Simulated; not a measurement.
# SrNbO3: what a guessed cell relaxes into

Where does this trial cell of SrNbO3 go when cell and atoms are let free, and does the end survive a random kick?

Method: DFT PBE, scalar-relativistic, plane waves, PAW.

2 further runs of the same task are left out: 1 that didn't finish, 1 set aside as unsound or not needed.

## Step 1: The starting structure

Symmetry: Cmmm, No. 65, orthorhombic system. Conventional cell: a = 5.759 Å, b = 5.837 Å, c = 3.863 Å, α = 90.00°, β = 90.00°, γ = 90.00°. Sr (site symmetry mmm) has 12 O at 2.82 to 2.92 Å as nearest neighbours. Nb (site symmetry mmm) has 6 O at 1.93 to 2.05 Å as nearest neighbours. O (site symmetry 2/m) is surrounded by 2 Nb at 2.05 Å and 4 Sr at 2.82 Å. O (site symmetry mmm) has 2 Nb at 1.93 Å as nearest neighbours.

Coordinates:

```cif
data_structure
_symmetry_space_group_name_H-M 'Cmmm'
_symmetry_Int_Tables_number 65
_cell_length_a 5.7587
_cell_length_b 5.8369
_cell_length_c 3.8634
_cell_angle_alpha 90.000
_cell_angle_beta 90.000
_cell_angle_gamma 90.000
_cell_volume 129.86
loop_
_atom_site_label
_atom_site_type_symbol
_atom_site_symmetry_multiplicity
_atom_site_Wyckoff_symbol
_atom_site_fract_x
_atom_site_fract_y
_atom_site_fract_z
_atom_site_occupancy
Sr1 Sr 2 d 0.00000 0.00000 0.50000 1
Nb1 Nb 2 b 0.50000 0.00000 0.00000 1
O1 O 4 e 0.25000 0.75000 0.00000 1
O2 O 2 c 0.50000 0.00000 0.50000 1
```

The cell is invented: species swapped into a database cell of KAgF3 (Cmmm, No. 65), with Sr on the K sites, Nb on the Ag sites and O on the F sites. Lengths come from tabulated atomic sizes and are only a guess.

## Step 2: The guess as it stands, on a coarse mesh

The input, input.yaml:

```yaml
crystal:
  lattice:
    - [2.8793734, -2.9184726, 0.0]
    - [2.8793734, 2.9184726, 0.0]
    - [0.0, 0.0, 3.86336894]
  atoms:
    - { symbol: Sr, position: [0.0, 0.0, 0.5] }
    - { symbol: Nb, position: [0.5, 0.5, 0.0] }
    - { symbol: O, position: [0.5, 0.0, 0.0] }
    - { symbol: O, position: [0.0, 0.5, 0.0] }
    - { symbol: O, position: [0.5, 0.5, 0.5] }
basis:
  ecutwfc: 420
kpoints:
  mp_grid: { grid: [4, 4, 4] }
hamiltonian:
  xc: pbe
scf:
  occupations: { method: gaussian, width: 0.1 }
  lower_state_search: "off"
output:
  forces: true
  stress: true
  eigenvalues: true
```

Run with:

```console
$ dft run input.yaml --threads 1 --pin off --max-ram 2560MiB --backend cpu --events-out ev --progress --plain --runs-dir out
```

Log, cut to the lines that bear on the results:

```text
[...]
SCF converged after 8 iterations
Free energy (F): -9805.233801 eV
[...]
E sigma→0 (E₀):  -9805.226482 eV
Entropy (-TS):   -0.014639 eV (-2.928 meV/atom)
Fermi energy:    13.925590 eV
[...]
--- Forces (eV/Å), atoms counted from 1 ---
  atom   1  Sr    -0.00000000    -0.00000000     0.00000000
  atom   2  Nb     0.00000000    -0.00000000     0.00000000
  atom   3  O      0.00000000    -0.00000000     0.00000000
  atom   4  O     -0.00000000    -0.00000000     0.00000000
  atom   5  O      0.00000000     0.00000000     0.00000000
[...]
--- Stress (GPa, compression-positive) ---
        3.276188       0.000000      -0.000000
        0.000000       1.750579       0.000000
       -0.000000       0.000000      17.501524
  P = ⅓ Tr σ = 7.5094 GPa (75.094 kbar)
--- Band table (eV; the first three rows and the last of 21) ---
  k-point 0: bands = ["-42.8747", "-22.7156", "-19.2644", "-19.0270", "-19.0207", "-7.1491", "-6.3864", "-6.1268", "-4.7198", "-4.7108", "-4.6409", "7.8090", "7.8403", "8.2802", "8.9124", "8.9567", "9.2155", "9.7057", "9.7459", "9.7610", "12.4859", "12.5905", "12.6473", "15.2880", [...]
[...]
```

Wall time 2.9 s (1 thread of Intel Xeon at 2.70GHz, shared host); peak memory 0.36 GiB.

From the probe: pressure 7.5 GPa, largest force 0.00 eV/Å, gap on this mesh none (metal). A cheap, loose relaxation comes first.

[end of part 1 of 4]
